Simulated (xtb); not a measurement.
**GFN1-xTB run of [C8H5MoO3]− ([MoCp(CO)3]-)**

Wanted: charged excitations of [C8H5MoO3]− ([MoCp(CO)3]-). 

The results are computed with xtb 6.7.1.

5 further runs of the same task are left out: 5 set aside as unsound or not needed.

### Step 1. The structure to begin with

[C8H5MoO3]− has 17 atoms, charge -1, and is taken as a singlet. As SMILES, `[O+]#[C-]->[Mo]1234(<-[C-]#[O+])(<-[C-]#[O+])<-[cH]5[cH]->1[cH]->2[cH-]->3[cH]->45`. Geometry: optimised at GFN2-xTB. This is one conformer, not always the lowest.

Some bond lengths: Mo1–C2 2.351 Å, Mo1–C3 2.351 Å, C2–C3 1.412 Å, Mo1–C4 2.351 Å, C3–C4 1.406 Å, Mo1–C5 2.351 Å, C4–C5 1.418 Å, Mo1–C6 2.351 Å, C2–C6 1.415 Å, C5–C6 1.404 Å, Mo1–C12 1.912 Å, C12–O13 1.162 Å, Mo1–C14 1.911 Å, C14–O15 1.162 Å, Mo1–C16 1.911 Å, C16–O17 1.162 Å. Some angles: Mo1–C2–C3 72.5°, Mo1–C2–C6 72.5°, C3–C2–C6 107.5°, C2–Mo1–C3 34.9°, C2–Mo1–C4 58.2°, C2–Mo1–C5 58.2°, C2–Mo1–C6 35.0°, C2–Mo1–C12 160.1°, C2–Mo1–C14 112.3°, C2–Mo1–C16 108.9°.

### Step 2. Charged excitations at GFN1-xTB

The input, .CHRG:

```
-1
```

The input, .UHF:

```
0
```

The input, struc.tmol:

```
$coord
      0.003628274159      0.007634493543     -1.275395058771  mo
     -2.277271158264     -0.196758284096      2.532440876872  c
     -0.877437634186      2.073898832732      2.558065563122  c
      1.710580088011      1.469224267374      2.557290775411  c
      1.923797886653     -1.202016993352      2.543703644575  c
     -0.527592636734     -2.218576264833      2.532384185089  c
     -4.298125378678     -0.363658895423      2.840749694105  h
     -1.665132174714      3.954289710302      2.803540986711  h
      3.253787133164      2.785758663878      2.864446859708  h
      3.662478202137     -2.257334547649      2.816976939457  h
     -1.003954798230     -4.201995010718      2.765160649120  h
      2.799629253633      0.023130247765     -3.562587279189  c
      4.533755329157      0.031936371506     -4.908714786805  o
     -1.379745735373      2.426880775551     -3.573453204406  c
     -2.237265656206      3.926926476017     -4.928197863150  o
     -1.381427591624     -2.386705198141     -3.598416486512  c
     -2.239684505645     -3.872615747196     -4.967995495335  o
$end
```

Command:

```console
$ xtb struc.tmol --acc 0.1 --vipea | tee run.log
```

Output:

```text
* xtb version 6.7.1
[...]
          :  # basis functions                  64          :
[...]
          :  # electrons                        62          :
[...]
          :  Hamiltonian                  GFN1-xTB          :
[...]
          :  net charge                         -1          :
          :  unpaired electrons                  0          :
[...]
   *** convergence criteria satisfied after 11 iterations ***
[...]
         ::                     SUMMARY                     ::
         :::::::::::::::::::::::::::::::::::::::::::::::::::::
         :: total energy             -36.002557450980 Eh    ::
         :: gradient norm              0.034516027678 Eh/a0 ::
         :: HOMO-LUMO gap              3.340969495259 eV    ::
         ::.................................................::
         :: SCC energy               -36.474810918859 Eh    ::
         :: -> electrostatic           0.154271982935 Eh    ::
         :: repulsion energy           0.482397190364 Eh    ::
         :: dispersion energy         -0.010143722484 Eh    ::
         :: halogen bond corr.         0.000000000000 Eh    ::
         :: add. restraining           0.000000000000 Eh    ::
         :: total charge              -1.000000000000 e     ::
         :::::::::::::::::::::::::::::::::::::::::::::::::::::
[...]
        32        0.5001            0.0803449               2.1863 (HOMO)
        33        0.4924            0.0803744               2.1871 (LUMO)
[...]
     #   Z sym  total        # sym  WBO       # sym  WBO       # sym  WBO
 ---------------------------------------------------------------------------
     1  42 mo   6.387 --    14 c    1.428    16 c    1.428    12 c    1.427
                             2 c    0.270     4 c    0.264     5 c    0.258
                             6 c    0.248     3 c    0.245    15 o    0.238
                            17 o    0.237    13 o    0.237
     2   6 c    3.976 --     3 c    1.310     6 c    1.299     7 h    0.960
                             1 mo   0.270
     3   6 c    3.960 --     4 c    1.327     2 c    1.310     8 h    0.958
                             1 mo   0.245
     4   6 c    3.972 --     3 c    1.327     5 c    1.289     9 h    0.960
                             1 mo   0.264
     5   6 c    3.970 --     6 c    1.334     4 c    1.289    10 h    0.959
                             1 mo   0.258
     6   6 c    3.963 --     5 c    1.334     2 c    1.299    11 h    0.958
[...]
          | TOTAL ENERGY              -36.020797262229 Eh   |
          | GRADIENT NORM               0.148675024126 Eh/α |
          | HOMO-LUMO GAP               0.000803999161 eV   |
           -------------------------------------------------
[...]
```

Standard error:

```text
normal termination of xtb
```

Wall time 0.12 s (1 thread of Intel Xeon at 2.70GHz, shared host).

### Step 3. What came out

At GFN1-xTB:

```
                                  quantity          value
                              total energy   -36.00256 Eh
                         dispersion energy  -26.63 kJ/mol
vertical ionisation energy (program's own)        4.18 eV
vertical electron affinity (program's own)       -4.35 eV
```
